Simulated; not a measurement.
# BeB: a trial structure relaxed, part 2 of 3

Where does this trial cell of BeB go when cell and atoms are let free?

DFT PBE, scalar-relativistic, plane waves, PAW. The steps go on from the part before.

## (4) Coarse relaxation, continued

The end of the coarse run is made exact in the group found at a tolerance of 0.06 Å and reduced to its primitive cell.

Contents of input.yaml:

```yaml
crystal:
  lattice:
    - [1.1410793407, 0.6588024645, 3.3693977284]
    - [-1.1410793407, 0.6588024645, 3.3693977284]
    - [0.0, -1.317604929, 3.3693977284]
  atoms:
    - { symbol: Be, position: [0.9685208009, 0.9685208009, 0.9685208009] }
    - { symbol: B, position: [0.7814791991, 0.7814791991, 0.7814791991] }
basis:
  ecutwfc: 420
kpoints:
  mp_grid: { grid: [12, 12, 12] }
hamiltonian:
  xc: pbe
scf:
  occupations: { method: gaussian, width: 0.1 }
  lower_state_search: "off"
output:
  forces: true
  stress: true
  eigenvalues: true
relax:
  adjacent_minimum: "off"
  f_tol: 0.04
  max_steps: 70
  cell: { stress_tol: 0.4 }
```

Started as:

```
dft run input.yaml --threads 1 --pin off --max-ram 2560MiB --backend cpu --events-out ev --progress --plain --runs-dir out
```

Output:

```text
Warning: RAYON_NUM_THREADS=1 ignored (pool sized by the plan → 1); use --threads N
basis.fft_grid_basis auto: the FFT boxes are laid along the combinations [[1, 0, -1], [0, 1, -1], [0, 0, 1]] of the cell's own vectors, 2.282, 2.282 and 3.618 Å long. The dense box has 16×16×25 points. Along the cell's own vectors, as sized, it would have 25×25×25, 2.44 times as many. Of the 6 symmetry operations that the crystal satisfies within crystal.symmetry.tolerance (time reversal apart; of a slab, those that keep its plane) the dense box along the cell's own vectors carries 6, and the one as laid loses 4 of those. basis.fft_grid_basis: typed keeps the cell's own vectors: state it where this run's energies or levels are differenced outside the engine with another run's, or held beside a run that keeps those vectors.
Engine: dft, x86_64-unknown-linux-gnu
Pseudopotentials: kind: paw
Pseudopotential: Be, paw, valence charge 2, recommended cutoff 420 eV (normal), Be.paw
Pseudopotential: B, paw, valence charge 3, recommended cutoff 420 eV (normal), B.paw
Functional definition: PBE
  parameter kappa = 0.804
  parameter beta = 0.06672455060314922
  exchange = pbe_x(kappa = kappa, mu = beta*pi^2/3)
  correlation = pbe_c(beta = beta)
Crystal: 2 atoms, lattice volume = 15.198 Å³
Basis set: ecut = 420 eV, 299 PW (Γ), FFT grids on a1−a3, a2−a3, a3, exchange–correlation on 32×32×50 points (8 copies of the dense FFT grid, shifted against one another)
Bands: 7, of which v1, the nominal top of the filled ones, is band 3 counted from 1 (2 counted from 0)
Symmetry: 6 space group operations
Space group: R3m (ITA 160), of the structure as read, at distance tolerance 2.5e-5 Å
k-points: 189 of 1728 (time reversal used)
Non-local potential: Be, projectors of the file, l = 0: 2, l = 1: 2, l = 2: 1
Non-local potential: B, projectors of the file, l = 0: 2, l = 1: 2, l = 2: 1
PAW form: soft (Blöchl's): semilocal exchange-correlation on the pseudo side does not see the compensation charge
PAW one-centre angular grid: Be, 110 points (default); XC on 64 Gauss nodes
PAW one-centre angular grid: B, 110 points (default); XC on 64 Gauss nodes
Initial density: superposition of atomic densities (neutral atoms: chi_scale 0, normalization atom), corrected by the library's trained network
Initial wavefunctions: pseudopotential atomic-orbital guess
Functional: x = pbe(κ = 0.804, μ = 0.2195149727645171), c = pbe(β = 0.06672455060314922)
SCF iter   1: F=—  HF=-247.010152 eV  |F-HF|=—  |Δ(HF+E_count)|=         —  Δρ=5.48e-3  dr2=4.92e-3  ethr=1.77e-3  ⟨swp⟩=5.2  Hψ=10385  notcnv=0
preconditioner: auto → none  [metal: Δε(μ)=0.016 eV  Ē_g=13.773 eV  σ=0.100 eV  W_gap=0.09  n_scr=2 (ndim 8)  ℏωp=21.3 eV  f_vac=0.000  D(μ)=0.77/eV (n_scr^D=2)  sad-step TF]
SCF iter   2: F=—  HF=-247.009241 eV  |F-HF|=—  |Δ(HF+E_count)|=   9.12e-4  Δρ=2.72e-3  dr2=1.17e-3  ethr=9.84e-5  ⟨swp⟩=1.0  Hψ=2835  notcnv=0
SCF iter   3: F=—  HF=-247.008932 eV  |F-HF|=—  |Δ(HF+E_count)|=   3.08e-4  Δρ=1.82e-4  dr2=6.11e-6  ethr=2.35e-5  ⟨swp⟩=1.6  Hψ=1431  notcnv=0
SCF iter   4: F=—  HF=-247.008931 eV  |F-HF|=—  |Δ(HF+E_count)|=   1.52e-6  Δρ=7.87e-5  dr2=2.12e-6  ethr=1.22e-7  ⟨swp⟩=2.1  Hψ=1553  notcnv=0
iter 5 did not close the SCF: its close was put off for the readings that it lacked (scf_convergence_deferred on its scf_iter line)
SCF iter   5: F=-247.008930 eV  HF=-247.008930 eV  |F-HF|=3.86e-8  |Δ(HF+E_count)|=   7.06e-7  Δρ=1.74e-5  dr2=5.69e-8  ethr=4.23e-8  ⟨swp⟩=1.9  Hψ=1498  notcnv=0
SCF iter   6: F=-247.008930 eV  HF=-247.008930 eV  |F-HF|=9.98e-11  |Δ(HF+E_count)|=   1.62e-8  Δρ=2.32e-6  dr2=5.83e-10  ethr=1.14e-9  ⟨swp⟩=3.5  Hψ=4985  notcnv=0
SCF 1 converged in 6 iterations: F = -247.008930 eV  dr2 = 5.83e-10
relax step   1: F+E_penalty+E_count = -247.00893022 eV  Δ(F+E_penalty+E_count) = +0.000e0 eV  max|allowed force component| = 9.709e-3 eV/Å  Δτ_max = 0.0000 Å  P = +0.272 GPa  Ω = 15.198 Å³  (6 SCF iters, dr2 threshold 1.00e-7 eV, accepted)
Crystal: 2 atoms, lattice volume = 15.261 Å³
Initial density: handed on by an earlier stage of this run
Initial wavefunctions: those handed on with the density
iter 1 solved again at ethr=4.52e-6 eV; its pass at ethr=3.10e-3 eV (dr2=2.26e-4 eV) is discarded
SCF iter   1: F=—  HF=-247.010519 eV  |F-HF|=—  |Δ(HF+E_count)|=         —  Δρ=1.32e-3  dr2=2.33e-4  ethr=4.52e-6  ⟨swp⟩=2.1  Hψ=11908  notcnv=0
preconditioner: auto → none  [metal: Δε(μ)=0.014 eV  Ē_g=13.744 eV  σ=0.100 eV  W_gap=0.08  n_scr=2 (ndim 8)  ℏωp=21.3 eV  f_vac=0.000  D(μ)=0.76/eV (n_scr^D=2)]
SCF iter   2: F=—  HF=-247.010461 eV  |F-HF|=—  |Δ(HF+E_count)|=   5.83e-5  Δρ=4.09e-4  dr2=1.75e-5  ethr=4.52e-6  ⟨swp⟩=1.3  Hψ=1449  notcnv=0
SCF iter   3: F=—  HF=-247.010455 eV  |F-HF|=—  |Δ(HF+E_count)|=   5.63e-6  Δρ=1.66e-4  dr2=2.47e-6  ethr=3.50e-7  ⟨swp⟩=1.4  Hψ=1439  notcnv=0
SCF iter   4: F=-247.010455 eV  HF=-247.010455 eV  |F-HF|=1.29e-9  |Δ(HF+E_count)|=   4.16e-7  Δρ=1.27e-5  dr2=1.50e-8  ethr=4.00e-9  ⟨swp⟩=3.1  Hψ=4340  notcnv=0
SCF 2 converged in 4 iterations: F = -247.010455 eV  dr2 = 1.50e-8
relax step   2: F+E_penalty+E_count = -247.01045502 eV  Δ(F+E_penalty+E_count) = -1.525e-3 eV  max|allowed force component| = 3.565e-2 eV/Å  Δτ_max = 0.0009 Å  P = +0.449 GPa  Ω = 15.261 Å³  energy of the carried Pulay correction = -7.819e-5 eV  (4 SCF iters, dr2 threshold 2.00e-7 eV, accepted)
Crystal: 2 atoms, lattice volume = 15.307 Å³
iter 1 solved again at ethr=1.72e-6 eV; its pass at ethr=3.10e-3 eV (dr2=8.58e-5 eV) is discarded
SCF iter   1: F=—  HF=-247.010610 eV  |F-HF|=—  |Δ(HF+E_count)|=         —  Δρ=6.36e-4  dr2=8.66e-5  ethr=1.72e-6  ⟨swp⟩=1.0  Hψ=11037  notcnv=0
preconditioner: auto → none  [metal: Δε(μ)=0.006 eV  Ē_g=13.715 eV  σ=0.100 eV  W_gap=0.03  n_scr=2 (ndim 8)  ℏωp=21.2 eV  f_vac=0.000  D(μ)=0.76/eV (n_scr^D=2)]
SCF iter   2: F=—  HF=-247.010582 eV  |F-HF|=—  |Δ(HF+E_count)|=   2.79e-5  Δρ=1.27e-4  dr2=2.28e-6  ethr=1.72e-6  ⟨swp⟩=1.9  Hψ=1594  notcnv=0
SCF iter   3: F=—  HF=-247.010581 eV  |F-HF|=—  |Δ(HF+E_count)|=   5.82e-7  Δρ=6.72e-5  dr2=3.30e-7  ethr=4.00e-9  ⟨swp⟩=5.0  Hψ=6553  notcnv=0
SCF iter   4: F=-247.010581 eV  HF=-247.010581 eV  |F-HF|=1.41e-8  |Δ(HF+E_count)|=   3.57e-8  Δρ=1.25e-5  dr2=2.46e-8  ethr=4.00e-9  ⟨swp⟩=3.3  Hψ=2909  notcnv=0
SCF 3 converged in 4 iterations: F = -247.010581 eV  dr2 = 2.46e-8
relax step   3: F+E_penalty+E_count = -247.01058139 eV  Δ(F+E_penalty+E_count) = -1.264e-4 eV  max|allowed force component| = 2.317e-2 eV/Å  Δτ_max = 0.0004 Å  P = +0.254 GPa  Ω = 15.307 Å³  energy of the carried Pulay correction = -1.303e-4 eV  (4 SCF iters, dr2 threshold 2.00e-7 eV, accepted)
Initial wavefunctions: pseudopotential atomic-orbital guess (no wavefunctions were taken with the density)
iter 1 solved again at ethr=6.03e-8 eV; its pass at ethr=3.10e-3 eV (dr2=3.01e-6 eV) is discarded
SCF iter   1: F=—  HF=-247.010712 eV  |F-HF|=—  |Δ(HF+E_count)|=         —  Δρ=2.93e-5  dr2=3.75e-8  ethr=6.03e-8  ⟨swp⟩=2.8  Hψ=13877  notcnv=0
preconditioner: auto → none  [metal: Δε(μ)=0.060 eV  Ē_g=13.717 eV  σ=0.100 eV  W_gap=0.30  n_scr=2 (ndim 8)  ℏωp=21.2 eV  f_vac=0.000  D(μ)=0.76/eV (n_scr^D=2)]
SCF iter   2: F=—  HF=-247.010710 eV  |F-HF|=—  |Δ(HF+E_count)|=   1.23e-6  Δρ=1.41e-5  dr2=4.64e-9  ethr=7.49e-10  ⟨swp⟩=2.2  Hψ=1779  notcnv=0
SCF iter   3: F=-247.010710 eV  HF=-247.010710 eV  |F-HF|=2.83e-9  |Δ(HF+E_count)|=   1.65e-8  Δρ=5.60e-6  dr2=7.79e-10  ethr=2.56e-11  ⟨swp⟩=4.1  Hψ=3474  notcnv=0
SCF 4 converged in 3 iterations: F = -247.010710 eV  dr2 = 7.79e-10
relax step   4: F+E_penalty+E_count = -247.01071040 eV  Δ(F+E_penalty+E_count) = -1.290e-4 eV  max|allowed force component| = 2.310e-2 eV/Å  Δτ_max = 0.0000 Å  P = +0.258 GPa  Ω = 15.307 Å³  stress off target by 3.36e-1 GPa  SCF on the basis re-selected at this cell (its energy is not comparable with the rows above)  (3 SCF iters)
basis re-selected at this cell: Δ(F+E_penalty+E_count) = -1.290e-4 eV, ΔP = +0.004 GPa vs the last step (what re-selecting the basis moved, of the pressure what is left beyond the Pulay correction that the steps carried, after the strain that the cell walked since its last selection, with what the two solves' SCF thresholds leave and, on support functions, any second-order correction that the steps lacked; it is no measure of the basis error at this ecutwfc). This SCF's stress stands 3.36e-1 GPa from its target on what of the cell is left free (relax.cell.stress_tol is 4.00e-1 GPa) and its largest allowed force component is 2.31e-2 eV/Å (relax.f_tol is 4.00e-2 eV/Å): within both
SCF converged after 3 iterations
Free energy (F): -247.010710 eV
Harris-Foulkes:  -247.010710 eV  (|F-HF|=2.83e-9)
Internal energy: -247.006930 eV  (E = F + TS)
E sigma→0 (E₀):  -247.008820 eV
Entropy (-TS):   -0.003781 eV (-1.890 meV/atom)
Fermi energy:    8.716771 eV
--- Per-component energies (eV) ---
  E_band       = 16.138181
  E_kinetic    = 66.179262
  E_local      = -13.290360  (includes V_loc(G=0)·N_el)
  E_nonlocal   = 17.280571
  E_hartree    = 3.913428
  E_xc         = -51.043955
  E_vxc        = -57.828684  (∫ρ·V_xc dr)
  E_paw        = -138.090155  (= ΣΔE_a)
  E_vpaw       = -4.029425  (= ΣTr[D̂ρ^β])
  E_aug_tail   = -0.000003  (compensation charges beyond the density's cutoff)
  E_ewald      = -131.955718
  E_smearing   = -0.003781  (= −TS)
  E_closure    = 0.000000  (closes the sum)
  Σ components = -247.010710   (vs F -247.010710, Δ=0.00e0)
--- Forces (eV/Å), atoms counted from 1 ---
  atom   1  Be    -0.00000000     0.00000000    -0.02309684
  atom   2  B      0.00000000     0.00000000     0.02309657
  max |Σ_I F_I| component: 2.65e-7 eV/Å
--- Stress (GPa, compression-positive) ---
        0.218387      -0.000000      -0.000000
       -0.000000       0.218387       0.000000
       -0.000000       0.000000       0.336058
  P = ⅓ Tr σ = 0.2576 GPa (2.576 kbar)
--- Band table (eV; the first three rows and the last of 189) ---
  k-point 0: bands = ["-4.8769", "3.8713", "9.4056", "19.5328", "19.5328", "25.4795", "25.4795"]
  k-point 1: bands = ["-4.6629", "4.0462", "9.5651", "18.5751", "19.1084", "24.8466", "25.1198"]
  k-point 2: bands = ["-4.0209", "4.5530", "10.0102", "16.1561", "18.1423", "23.1583", "24.1071"]
  k-point 188: bands = ["-3.6046", "-0.3699", "18.2697", "19.0393", "19.0393", "21.7456", "26.6959"]
--- Relaxed structure (3 steps of the walk, 3 accepted, 1 SCFs on fresh bases) ---
  F+E_penalty+E_count = -247.01071040 eV   max|allowed force component| = 2.310e-2 eV/Å   (the final SCF, on the basis selected at the relaxed cell)
  cell:  # Å, volume = 15.3070 Å³
    - [1.1480402747046499, 0.6628213616412616, 3.3526274690141844]
    - [-1.1480402747046499, 0.6628213616412616, 3.3526274690141844]
    - [-1.4003984535515014e-19, -1.3256427232825228, 3.3526274690141844]
  atoms:
    - { symbol: Be, position: [0.9685719402547369, 0.9685719402547369, 0.9685719402547368] }
    - { symbol: B, position: [0.7814280597452631, 0.7814280597452631, 0.781428059745263] }
```

Run time: 22 s. Hardware: 1 thread of Intel Xeon at 2.50GHz (Skylake/Cascade Lake), shared host; peak memory 0.34 GiB.

Relaxation path:

```csv
step,E - E(step 1) (eV/cell),largest force component (eV/Å),pressure (GPa),volume (Å³)
1,0.0000,0.0097,0.27,15.20
2,-0.0015,0.0357,0.45,15.26
3,-0.0017,0.0232,0.25,15.31
4,-0.0018,0.0231,0.26,15.31
```

Step 1 is the start. Step 4 repeats the geometry before it on a plane-wave basis chosen anew for that cell, so its energy need not be comparable with the rows above.

Lengths and angles in the start's conventional setting:

|  | before | after | change |
| --- | --- | --- | --- |
| a (Å) | 2.282 | 2.296 | +0.6 % |
| b (Å) | 2.282 | 2.296 | +0.6 % |
| c (Å) | 10.108 | 10.058 | -0.5 % |
| volume (Å³/atom) | 7.60 | 7.65 | +0.7 % |
| shortest distance (Å) | 1.891 | 1.882 | -0.4 % |
| space group (0.01 Å) | R3m | R3m | same |

Forces and stress were held to the start's 6 operations: a distortion of lower symmetry was not tested.

(Part 2 of 3 ends here.)
